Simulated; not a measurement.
# Cadmium, beta-Sn type under revPBE: from relaxation to bulk modulus

Aim: take cadmium in the beta-Sn type structure, relax it, solve it on a dense k-mesh, then scale the cell to 7 volumes from 88 to 112 % of the relaxed one and try a fit of the equation of state. Spin polarisation is left out. The k-meshes are 12×12×8 for the relaxation; 21×21×9 for the dense run; 15×15×6 for the volumes.

Method: DFT revPBE, plane waves (420 eV) with PAW, scalar-relativistic; the PAW data stem from PBE, with regenerated cores.

## 1. Starting point

Symmetry: I4_1/amd, No. 141, tetragonal system. Conventional cell: a = 5.496 Å, b = 5.496 Å, c = 3.001 Å, α = 90.00°, β = 90.00°, γ = 90.00°. Around Cd (site symmetry -4m2) lie 6 Cd at 2.85 to 3.00 Å.

Coordinates:

```
Cd
1.0
    -2.74816    2.74816    1.50050
     2.74816   -2.74816    1.50050
     2.74816    2.74816   -1.50050
Cd
2
Direct
  0.00000 0.00000 0.00000
  0.75000 0.25000 0.50000
```

## 2. Relaxation of the cell

input.yaml reads:

```yaml
crystal:
  lattice:
    - [-2.7481595039, 2.7481595039, 1.5004950891]
    - [2.7481595039, -2.7481595039, 1.5004950891]
    - [2.7481595039, 2.7481595039, -1.5004950891]
  atoms:
    - { symbol: Cd, position: [0.0, 0.0, 0.0] }
    - { symbol: Cd, position: [0.75, 0.25, 0.5] }
hamiltonian:
  xc: revpbe
  pseudopotentials:
    kind: paw
    paw:
      Cd: "pseudopotentials/Cd.paw"
basis:
  ecutwfc: 420
  fft_grid_basis: typed
kpoints:
  mp_grid: { grid: [12, 12, 8], shift: [0, 0, 0] }
magnetization:
  spin_polarized: false
scf:
  occupations: { method: fermi_dirac, width: 0.1 }
relax:
  max_steps: 60
  f_tol: 0.01
  cell: {}
```

Standard output:

```text
Warning: crystal.symmetry: narrowed to the stabiliser of the k-point mesh — unitary ops 16 → 4; excluded 12 operations that carry a point of the 12×12×8 mesh (shift [0, 0, 0]) off the mesh (the run samples exactly the mesh kpoints.mp_grid names, as under crystal.symmetry.detect: false, and its converged state has the mesh's symmetry, not the crystal's; ε∞, the Born charges and the force constants of a linear response (`dielectric:` by the response, `phonons.method: dfpt`) are averaged over those of the crystal's operations that the state keeps within a tolerance, where `mesh_tensors`, `unaveraged_element` or `gamma_mean_max_change_ev_ang2` stands beside them; a row that `dielectric.field_direction` solves alone is averaged likewise, with nothing beside; a Γ-centred mesh of equal divisions is mapped onto itself by every operation and keeps the whole group, as does a half-shifted one under kpoints.further_shifts: images)
Warning: RAYON_NUM_THREADS=2 ignored (pool sized by the plan → 2); use --threads N
Engine: dft, aarch64-unknown-linux-gnu
Pseudopotentials: kind: paw
Pseudopotential: Cd, paw, valence charge 20, recommended cutoff 420 eV (normal), <dir>
Functional definition: revPBE
  parameter kappa = 1.245
  parameter beta = 0.06672455060314922
  exchange = pbe_x(kappa = kappa, mu = beta*pi^2/3)
  correlation = pbe_c(beta = beta)
Crystal: 2 atoms, lattice volume = 45.329 Å³
Basis set: ecut = 420 eV, 869 PW (Γ), exchange–correlation on 60×60×60 points (8 copies of the dense FFT grid, shifted against one another)
Bands: 24, of which v1, the nominal top of the filled ones, is band 20 counted from 1 (19 counted from 0)
Symmetry: 4 space group operations
k-points: 320 of 1152
Non-local potential: Cd, projectors of the file, l = 0: 3, l = 1: 2, l = 2: 2, l = 3: 1
PAW form: soft (Blöchl's): semilocal exchange-correlation on the pseudo side does not see the compensation charge
PAW frozen core: Cd, regenerated for the run's functional, and the local potential with it (the file was generated under x = pbe(κ = 0.804, μ = 0.2195149727645171), c = pbe(β = 0.06672455060314922))
PAW one-centre angular grid: Cd, 590 points (default); XC on 64 Gauss nodes
Initial density: superposition of atomic densities (neutral atoms: chi_scale 0, normalization atom), corrected by the library's trained network
Initial wavefunctions: pseudopotential atomic-orbital guess
Functional: x = revpbe(κ = 1.245, μ = 0.2195149727645171), c = pbe(β = 0.06672455060314922)
SCF iter   1: F=—  HF=-16520.281018 eV  |F-HF|=—  |Δ(HF+E_count)|=         —  Δρ=3.26e-3  dr2=4.55e-3  ethr=1.77e-3  ⟨swp⟩=5.8  Hψ=29773  notcnv=0
preconditioner: auto → Kerker (q_TF=auto, 2.672 Å⁻¹)  [metal: Δε(μ)=0.016 eV  Ē_g=13.018 eV  σ=0.100 eV  W_gap=0.04  n_scr=16 (ndim 8)  ℏωp=27.0 eV  f_vac=0.000  D(μ)=0.75/eV (n_scr^D=4)]
SCF iter   2: F=—  HF=-16520.280326 eV  |F-HF|=—  |Δ(HF+E_count)|=   6.92e-4  Δρ=1.20e-3  dr2=7.76e-4  ethr=1.14e-5  ⟨swp⟩=2.7  Hψ=14506  notcnv=0
SCF iter   3: F=—  HF=-16520.280127 eV  |F-HF|=—  |Δ(HF+E_count)|=   1.99e-4  Δρ=4.47e-4  dr2=9.60e-5  ethr=1.94e-6  ⟨swp⟩=2.1  Hψ=10187  notcnv=0
SCF iter   4: F=—  HF=-16520.280122 eV  |F-HF|=—  |Δ(HF+E_count)|=   4.96e-6  Δρ=1.03e-4  dr2=4.35e-6  ethr=2.40e-7  ⟨swp⟩=2.1  Hψ=11233  notcnv=0
SCF iter   5: F=—  HF=-16520.280123 eV  |F-HF|=—  |Δ(HF+E_count)|=   8.27e-7  Δρ=2.12e-5  dr2=1.36e-7  ethr=1.09e-8  ⟨swp⟩=2.9  Hψ=11592  notcnv=0
SCF iter   6: F=-16520.280123 eV  HF=-16520.280123 eV  |F-HF|=4.91e-9  |Δ(HF+E_count)|=   1.03e-7  Δρ=3.23e-6  dr2=3.01e-9  ethr=2.50e-10  ⟨swp⟩=4.0  Hψ=23542  notcnv=0
SCF 1 converged in 6 iterations: F = -16520.280123 eV  dr2 = 3.01e-9
relax step   1: F+E_penalty+E_count = -16520.28012330 eV  Δ(F+E_penalty+E_count) = +0.000e0 eV  max|allowed force component| = 4.337e-4 eV/Å  Δτ_max = 0.0000 Å  P = +8.196 GPa  Ω = 45.329 Å³  (6 SCF iters, dr2 threshold 1.00e-7 eV, accepted)
[... from here on, the SCF cycles and remarks between the steps are left out, and one step in 2 is shown ...]
relax step   2: F+E_penalty+E_count = -16520.45663079 eV  Δ(F+E_penalty+E_count) = -1.765e-1 eV  max|allowed force component| = 1.165e-3 eV/Å  Δτ_max = 0.0005 Å  P = +1.969 GPa  Ω = 51.123 Å³  energy of the carried Pulay correction = -2.151e-3 eV  (6 SCF iters, dr2 threshold 2.00e-7 eV, accepted)
relax step   4: F+E_penalty+E_count = -16520.47946101 eV  Δ(F+E_penalty+E_count) = -3.579e-3 eV  max|allowed force component| = 1.201e-2 eV/Å  Δτ_max = 0.0137 Å  P = +0.226 GPa  Ω = 53.740 Å³  energy of the carried Pulay correction = -3.021e-3 eV  (5 SCF iters, dr2 threshold 2.00e-7 eV, accepted)
relax step   6: F+E_penalty+E_count = -16520.48130552 eV  Δ(F+E_penalty+E_count) = -5.498e-4 eV  max|allowed force component| = 7.444e-4 eV/Å  Δτ_max = 0.0006 Å  P = +0.001 GPa  Ω = 53.802 Å³  energy of the carried Pulay correction = -3.041e-3 eV  (5 SCF iters, dr2 threshold 6.65e-8 eV, accepted)
relax step   8: F+E_penalty+E_count = -16520.48199472 eV  Δ(F+E_penalty+E_count) = -6.892e-4 eV  max|allowed force component| = 2.536e-3 eV/Å  Δτ_max = 0.0115 Å  P = +0.133 GPa  Ω = 53.440 Å³  energy of the carried Pulay correction = -2.921e-3 eV  (8 SCF iters, accepted)
relax step  10: F+E_penalty+E_count = -16520.48213030 eV  Δ(F+E_penalty+E_count) = -1.356e-4 eV  max|allowed force component| = 1.125e-3 eV/Å  Δτ_max = 0.0016 Å  P = -0.003 GPa  Ω = 53.604 Å³  energy of the carried Pulay correction = -2.972e-3 eV  (8 SCF iters, accepted)
relax step  12: F+E_penalty+E_count = -16520.48837257 eV  Δ(F+E_penalty+E_count) = -1.221e-3 eV  max|allowed force component| = 5.427e-3 eV/Å  Δτ_max = 0.0052 Å  P = +0.051 GPa  Ω = 53.711 Å³  energy of the carried Pulay correction = -3.493e-5 eV  (4 SCF iters, dr2 threshold 2.00e-7 eV, accepted)
relax step  14: F+E_penalty+E_count = -16520.49693152 eV  Δ(F+E_penalty+E_count) = -6.665e-3 eV  max|allowed force component| = 1.939e-3 eV/Å  Δτ_max = 0.0192 Å  P = -0.051 GPa  Ω = 53.338 Å³  energy of the carried Pulay correction = +8.669e-5 eV  (5 SCF iters, dr2 threshold 2.00e-7 eV, accepted)
relax step  16: F+E_penalty+E_count = -16520.53852093 eV  Δ(F+E_penalty+E_count) = -2.317e-2 eV  max|allowed force component| = 6.002e-3 eV/Å  Δτ_max = 0.0293 Å  P = -0.070 GPa  Ω = 51.304 Å³  energy of the carried Pulay correction = +7.687e-4 eV  (5 SCF iters, dr2 threshold 2.00e-7 eV, accepted)
relax step  18: F+E_penalty+E_count = -16520.55969436 eV  Δ(F+E_penalty+E_count) = -8.324e-3 eV  max|allowed force component| = 2.229e-2 eV/Å  Δτ_max = 0.0263 Å  P = -0.286 GPa  Ω = 49.735 Å³  energy of the carried Pulay correction = +1.325e-3 eV  (5 SCF iters, dr2 threshold 2.00e-7 eV, accepted)
relax step  20: F+E_penalty+E_count = -16520.57281288 eV  Δ(F+E_penalty+E_count) = +2.413e-3 eV  max|allowed force component| = 2.012e-2 eV/Å  Δτ_max = 0.0197 Å  P = -0.392 GPa  Ω = 46.853 Å³  energy of the carried Pulay correction = +2.385e-3 eV  (5 SCF iters, dr2 threshold 2.00e-7 eV, rejected (line search))
relax step  22: F+E_penalty+E_count = -16520.58055470 eV  Δ(F+E_penalty+E_count) = -5.329e-3 eV  max|allowed force component| = 2.090e-2 eV/Å  Δτ_max = 0.0153 Å  P = +0.384 GPa  Ω = 47.316 Å³  energy of the carried Pulay correction = +2.208e-3 eV  (9 SCF iters, accepted)
relax step  24: F+E_penalty+E_count = -16520.58328889 eV  Δ(F+E_penalty+E_count) = -4.588e-4 eV  max|allowed force component| = 1.912e-4 eV/Å  Δτ_max = 0.0147 Å  P = -0.078 GPa  Ω = 47.508 Å³  energy of the carried Pulay correction = +2.140e-3 eV  (4 SCF iters, dr2 threshold 2.00e-7 eV, accepted)
relax step  26: F+E_penalty+E_count = -16520.58455276 eV  Δ(F+E_penalty+E_count) = -4.404e-4 eV  max|allowed force component| = 3.263e-3 eV/Å  Δτ_max = 0.0147 Å  P = +0.037 GPa  Ω = 47.574 Å³  energy of the carried Pulay correction = +2.118e-3 eV  (4 SCF iters, dr2 threshold 1.33e-7 eV, accepted)
relax step  28: F+E_penalty+E_count = -16520.60154618 eV  Δ(F+E_penalty+E_count) = -1.698e-2 eV  max|allowed force component| = 3.965e-4 eV/Å  Δτ_max = 0.0000 Å  P = +0.714 GPa  Ω = 47.606 Å³  stress off target by 1.99e0 GPa  SCF on the basis re-selected at this cell (its energy is not comparable with the rows above)  (7 SCF iters)
relax step  30: F+E_penalty+E_count = -16520.61240453 eV  Δ(F+E_penalty+E_count) = -2.770e-3 eV  max|allowed force component| = 2.387e-3 eV/Å  Δτ_max = 0.0157 Å  P = +0.002 GPa  Ω = 48.034 Å³  energy of the carried Pulay correction = -1.698e-4 eV  (5 SCF iters, dr2 threshold 2.00e-7 eV, accepted)
relax step  32: F+E_penalty+E_count = -16520.61525668 eV  Δ(F+E_penalty+E_count) = -1.806e-3 eV  max|allowed force component| = 1.870e-3 eV/Å  Δτ_max = 0.0086 Å  P = +0.165 GPa  Ω = 47.870 Å³  energy of the carried Pulay correction = -1.143e-4 eV  (5 SCF iters, dr2 threshold 1.67e-7 eV, accepted)
relax step  34: F+E_penalty+E_count = -16520.61817639 eV  Δ(F+E_penalty+E_count) = -2.920e-3 eV  max|allowed force component| = 4.510e-3 eV/Å  Δτ_max = 0.0167 Å  P = +0.011 GPa  Ω = 48.140 Å³  energy of the carried Pulay correction = -2.170e-4 eV  (9 SCF iters, accepted)
relax step  36: F+E_penalty+E_count = -16520.62737977 eV  Δ(F+E_penalty+E_count) = -5.750e-3 eV  max|allowed force component| = 5.242e-3 eV/Å  Δτ_max = 0.0286 Å  P = +0.217 GPa  Ω = 48.011 Å³  energy of the carried Pulay correction = -1.816e-4 eV  (5 SCF iters, dr2 threshold 2.00e-7 eV, accepted)
relax step  38: F+E_penalty+E_count = -16520.63000003 eV  Δ(F+E_penalty+E_count) = -2.351e-3 eV  max|allowed force component| = 4.539e-3 eV/Å  Δτ_max = 0.0146 Å  P = -0.243 GPa  Ω = 48.561 Å³  energy of the carried Pulay correction = -3.885e-4 eV  (5 SCF iters, dr2 threshold 2.00e-7 eV, accepted)
relax step  40: F+E_penalty+E_count = -16520.63112335 eV  Δ(F+E_penalty+E_count) = -4.078e-4 eV  max|allowed force component| = 1.393e-3 eV/Å  Δτ_max = 0.0008 Å  P = +0.047 GPa  Ω = 48.027 Å³  energy of the carried Pulay correction = -1.964e-4 eV  (5 SCF iters, dr2 threshold 1.29e-7 eV, accepted)
relax step  42: F+E_penalty+E_count = -16520.63120300 eV  Δ(F+E_penalty+E_count) = +1.181e-3 eV  max|allowed force component| = 4.331e-3 eV/Å  Δτ_max = 0.0293 Å  P = +0.014 GPa  Ω = 47.517 Å³  energy of the carried Pulay correction = -2.393e-5 eV  (5 SCF iters, dr2 threshold 2.00e-7 eV, rejected (line search))
relax step  44: F+E_penalty+E_count = -16520.63291678 eV  Δ(F+E_penalty+E_count) = -8.552e-5 eV  max|allowed force component| = 9.099e-4 eV/Å  Δτ_max = 0.0184 Å  P = +0.020 GPa  Ω = 47.692 Å³  energy of the carried Pulay correction = -8.320e-5 eV  (5 SCF iters, dr2 threshold 1.57e-8 eV, accepted)
relax step  46: F+E_penalty+E_count = -16520.63306639 eV  Δ(F+E_penalty+E_count) = -1.494e-5 eV  max|allowed force component| = 1.623e-4 eV/Å  Δτ_max = 0.0014 Å  P = -0.001 GPa  Ω = 47.693 Å³  energy of the carried Pulay correction = -8.484e-5 eV  (4 SCF iters, dr2 threshold 8.65e-9 eV, accepted)
relax step  48: F+E_penalty+E_count = -16520.63903352 eV  Δ(F+E_penalty+E_count) = -5.951e-3 eV  max|allowed force component| = 4.553e-4 eV/Å  Δτ_max = 0.0000 Å  P = +0.307 GPa  Ω = 47.656 Å³  stress off target by 8.66e-1 GPa  SCF on the basis re-selected at this cell (its energy is not comparable with the rows above)  (7 SCF iters)
relax step  50: F+E_penalty+E_count = -16520.64443546 eV  Δ(F+E_penalty+E_count) = -9.052e-4 eV  max|allowed force component| = 2.465e-3 eV/Å  Δτ_max = 0.0141 Å  P = -0.032 GPa  Ω = 48.233 Å³  energy of the carried Pulay correction = -2.143e-4 eV  (5 SCF iters, dr2 threshold 2.00e-7 eV, accepted)
relax step  52: F+E_penalty+E_count = -16520.64347299 eV  Δ(F+E_penalty+E_count) = +1.827e-3 eV  max|allowed force component| = 1.574e-3 eV/Å  Δτ_max = 0.0397 Å  P = +0.135 GPa  Ω = 48.326 Å³  energy of the carried Pulay correction = -2.465e-4 eV  (6 SCF iters, dr2 threshold 9.74e-8 eV, rejected (line search))
relax step  54: F+E_penalty+E_count = -16520.64610479 eV  Δ(F+E_penalty+E_count) = -1.850e-4 eV  max|allowed force component| = 9.324e-4 eV/Å  Δτ_max = 0.0191 Å  P = +0.074 GPa  Ω = 48.133 Å³  energy of the carried Pulay correction = -1.743e-4 eV  (5 SCF iters, dr2 threshold 9.55e-8 eV, accepted)
relax step  56: F+E_penalty+E_count = -16520.64618993 eV  Δ(F+E_penalty+E_count) = -2.607e-5 eV  max|allowed force component| = 1.361e-4 eV/Å  Δτ_max = 0.0012 Å  P = +0.003 GPa  Ω = 48.207 Å³  energy of the carried Pulay correction = -2.025e-4 eV  (4 SCF iters, dr2 threshold 1.80e-8 eV, accepted)
relax step  57: F+E_penalty+E_count = -16520.64632165 eV  Δ(F+E_penalty+E_count) = -1.317e-4 eV  max|allowed force component| = 1.484e-4 eV/Å  Δτ_max = 0.0000 Å  P = +0.000 GPa  Ω = 48.207 Å³  stress off target by 1.39e-2 GPa  SCF on the basis re-selected at this cell (its energy is not comparable with the rows above)  (6 SCF iters)
[... 1 line left out ...]
SCF converged after 6 iterations
Free energy (F): -16520.646322 eV
Harris-Foulkes:  -16520.646322 eV  (|F-HF|=7.28e-12)
Internal energy: -16520.629293 eV  (E = F + TS)
E sigma→0 (E₀):  -16520.637807 eV
Entropy (-TS):   -0.017029 eV (-8.514 meV/atom)
Fermi energy:    12.880313 eV
--- Per-component energies (eV) ---
  E_band       = -857.222882
  E_kinetic    = 1008.373920
  E_local      = -6269.609063  (includes V_loc(G=0)·N_el)
  E_nonlocal   = 62.731524
  E_hartree    = 2930.612708
  E_xc         = -353.931172
  E_vxc        = -443.207883  (∫ρ·V_xc dr)
  E_paw        = -8176.075085  (= ΣΔE_a)
  E_vpaw       = -1076.736848  (= ΣTr[D̂ρ^β])
  E_aug_tail   = 0.000027  (compensation charges beyond the density's cutoff)
  E_ewald      = -5722.571191
  E_core_change = -0.160961  (= ΣΔE_core)
  E_smearing   = -0.017029  (= −TS)
  E_closure    = 0.000000  (closes the sum)
  Σ components = -16520.646322   (vs F -16520.646322, Δ=0.00e0)
--- Forces (eV/Å), atoms counted from 1 ---
  atom   1  Cd    -0.00014845     0.00014845     0.00000000
  atom   2  Cd     0.00014845    -0.00014845     0.00000000
  max |Σ_I F_I| component: 0.00e0 eV/Å
--- Stress (GPa, compression-positive) ---
        0.007343      -0.000523      -0.002581
       -0.000523       0.007343      -0.002581
       -0.002581      -0.002581      -0.013242
  P = ⅓ Tr σ = 0.0005 GPa (0.005 kbar)
--- Relaxed structure (53 steps of the walk, 46 accepted, 4 SCFs on fresh bases) ---
  F+E_penalty+E_count = -16520.64632165 eV   max|allowed force component| = 1.484e-4 eV/Å   (the final SCF, on the basis selected at the relaxed cell)
  cell:  # Å, volume = 48.2074 Å³
    - [-2.0231950677296404, 1.6998715490531322, 1.5042544087386494]
    - [1.6998715490531322, -2.0231950677296404, 1.5042544087386494]
    - [4.529194419633028, 4.529194419633028, -2.096422025373893]
  atoms:
    - { symbol: Cd, position: [-0.04141000355277013, 0.04141000355277013, 0.0] }
    - { symbol: Cd, position: [0.79141000355277, 0.20858999644722975, 0.4999999999999999] }
```

It took 7.1 min on 2 threads of an Arm CPU, shared host; peak memory 0.59 GiB.

Step by step:

```csv
step,energy change (meV/atom),largest force (eV/Å),pressure (GPa),volume (Å³/atom),accepted
1,0.00,0.0004,8.20,22.665,yes
4,-99.67,0.0120,0.23,26.870,yes
7,-100.64,0.0268,0.31,26.429,no
10,-101.00,0.0011,0.00,26.802,yes
13,-105.07,0.0249,0.02,26.792,yes
16,-129.20,0.0060,-0.07,25.652,yes
19,-147.55,0.0374,1.10,23.370,yes
22,-150.22,0.0209,0.38,23.658,yes
25,-151.99,0.0146,-0.11,23.867,yes
28,-160.71,0.0004,0.71,23.803,yes
31,-166.66,0.0020,0.00,24.022,yes
34,-169.03,0.0045,0.01,24.070,yes
37,-173.76,0.0055,0.12,24.130,yes
40,-175.50,0.0014,0.05,24.014,yes
43,-176.35,0.0018,0.01,23.899,yes
46,-176.47,0.0002,0.00,23.847,yes
49,-181.70,0.0004,0.30,23.866,yes
52,-181.67,0.0016,0.13,24.163,no
55,-183.02,0.0003,-0.03,24.119,yes
57,-183.10,0.0001,0.00,24.104,yes
```

Steps that repeat a cell are solved on a basis chosen anew, so their changes of energy are no gain of the relaxation.

Changes in the cell that was computed:

|  | before | after | change |
| --- | --- | --- | --- |
| a (Å) | 4.166 | 3.041 | -27.0 % |
| b (Å) | 4.166 | 3.041 | -27.0 % |
| c (Å) | 4.166 | 6.740 | +61.8 % |
| α (°) | 97.45 | 103.02 | +5.7 % |
| β (°) | 97.45 | 103.02 | +5.7 % |
| γ (°) | 137.78 | 119.95 | -12.9 % |
| volume (Å³/atom) | 22.665 | 24.104 | +6.3 % |
| shortest distance (Å) | 2.849 | 3.041 | +6.7 % |
| space group (spins left aside) | I4_1/amd | P6_3/mmc | changed |

## 3. Dense single point

input.yaml reads:

```yaml
crystal:
  lattice:
    - [-2.0231950677, 1.6998715491, 1.5042544087]
    - [1.6998715491, -2.0231950677, 1.5042544087]
    - [4.5291944196, 4.5291944196, -2.0964220254]
  atoms:
    - { symbol: Cd, position: [0.9585899964, 0.0414100036, 0.0] }
    - { symbol: Cd, position: [0.7914100036, 0.2085899964, 0.5] }
hamiltonian:
  xc: revpbe
  pseudopotentials:
    kind: paw
    paw:
      Cd: "pseudopotentials/Cd.paw"
basis:
  ecutwfc: 420
  fft_grid_basis: typed
kpoints:
  mp_grid: { grid: [21, 21, 9], shift: [0, 0, 0] }
magnetization:
  spin_polarized: false
scf:
  occupations: { method: fermi_dirac, width: 0.1 }
```

Standard output (excerpt; [...] marks lines left out):

```text
Warning: RAYON_NUM_THREADS=2 ignored (pool sized by the plan → 2); use --threads N
[...]
[... 3 set-up lines as earlier in the session ...]
[...]
Crystal: 2 atoms, lattice volume = 48.207 Å³
Basis set: ecut = 420 eV, 945 PW (Γ)
Bands: 24, of which v1, the nominal top of the filled ones, is band 20 counted from 1 (19 counted from 0)
[... 1 set-up line as earlier in the session ...]
Space group: C2/c (ITA 15), of the structure as read, at distance tolerance 3.6e-5 Å
k-points: 1045 of 3969
[...]
SCF iter   1: F=—  HF=-16520.638830 eV  |F-HF|=—  |Δ(HF+E_count)|=         —  Δρ=3.11e-3  dr2=3.17e-3  ethr=1.77e-3  ⟨swp⟩=5.7  Hψ=95317  notcnv=0
[...]
SCF iter   6: F=-16520.638697 eV  HF=-16520.638697 eV  |F-HF|=4.64e-9  |Δ(HF+E_count)|=   5.17e-8  Δρ=4.35e-6  dr2=9.91e-9  ethr=2.50e-10  ⟨swp⟩=2.0  Hψ=50198  notcnv=0
[...]
SCF converged after 6 iterations
Free energy (F): -16520.638697 eV
[...]
E sigma→0 (E₀):  -16520.629128 eV
Entropy (-TS):   -0.019137 eV (-9.569 meV/atom)
Fermi energy:    12.836047 eV
[...]
```

Run time: 21 s. Hardware: 2 threads of an Arm CPU, shared host; peak memory 0.98 GiB.

## 4. At 88 % of the relaxed volume

input.yaml reads:

```yaml
crystal:
  lattice:
    - [-1.9387954044, 1.6289596589, 1.4415028888]
    - [1.6289596589, -1.9387954044, 1.4415028888]
    - [4.3402544157, 4.3402544157, -2.0089676242]
  atoms:
    - { symbol: Cd, position: [0.9585899964, 0.0414100036, 0.0] }
    - { symbol: Cd, position: [0.7914100036, 0.2085899964, 0.5] }
hamiltonian:
  xc: revpbe
  pseudopotentials:
    kind: paw
    paw:
      Cd: "pseudopotentials/Cd.paw"
basis:
  ecutwfc: 420
  fft_grid_basis: typed
kpoints:
  mp_grid: { grid: [15, 15, 6], shift: [0, 0, 0] }
magnetization:
  spin_polarized: false
scf:
  occupations: { method: fermi_dirac, width: 0.1 }
  lower_state_search: "off"
output:
  stress: true
```

Standard output (excerpt; [...] marks lines left out):

```text
Warning: RAYON_NUM_THREADS=2 ignored (pool sized by the plan → 2); use --threads N
[...]
[... 3 set-up lines as earlier in the session ...]
[...]
Crystal: 2 atoms, lattice volume = 42.422 Å³
Basis set: ecut = 420 eV, 819 PW (Γ)
Bands: 24, of which v1, the nominal top of the filled ones, is band 20 counted from 1 (19 counted from 0)
[... 1 set-up line as earlier in the session ...]
Space group: C2/c (ITA 15), of the structure as read, at distance tolerance 3.5e-5 Å
k-points: 368 of 1350
[...]
SCF iter   1: F=—  HF=-16520.534662 eV  |F-HF|=—  |Δ(HF+E_count)|=         —  Δρ=3.40e-3  dr2=3.71e-3  ethr=1.77e-3  ⟨swp⟩=5.7  Hψ=33584  notcnv=0
[...]
SCF iter   6: F=-16520.534172 eV  HF=-16520.534172 eV  |F-HF|=1.78e-9  |Δ(HF+E_count)|=   5.13e-8  Δρ=3.71e-6  dr2=3.37e-9  ethr=2.26e-10  ⟨swp⟩=2.0  Hψ=29349  notcnv=0
[...]
SCF converged after 6 iterations
Free energy (F): -16520.534172 eV
[...]
E sigma→0 (E₀):  -16520.528363 eV
Entropy (-TS):   -0.011618 eV (-5.809 meV/atom)
Fermi energy:    15.113335 eV
[...]
--- Stress (GPa, compression-positive) ---
        6.394139      -2.151996      -0.477756
       -2.151996       6.394139      -0.477756
       -0.477756      -0.477756       8.384134
  P = ⅓ Tr σ = 7.0575 GPa (70.575 kbar)
```

It took 7.9 s on 2 threads of an Arm CPU, shared host; peak memory 0.5 GiB.

(Continued in part 2 of 2.)
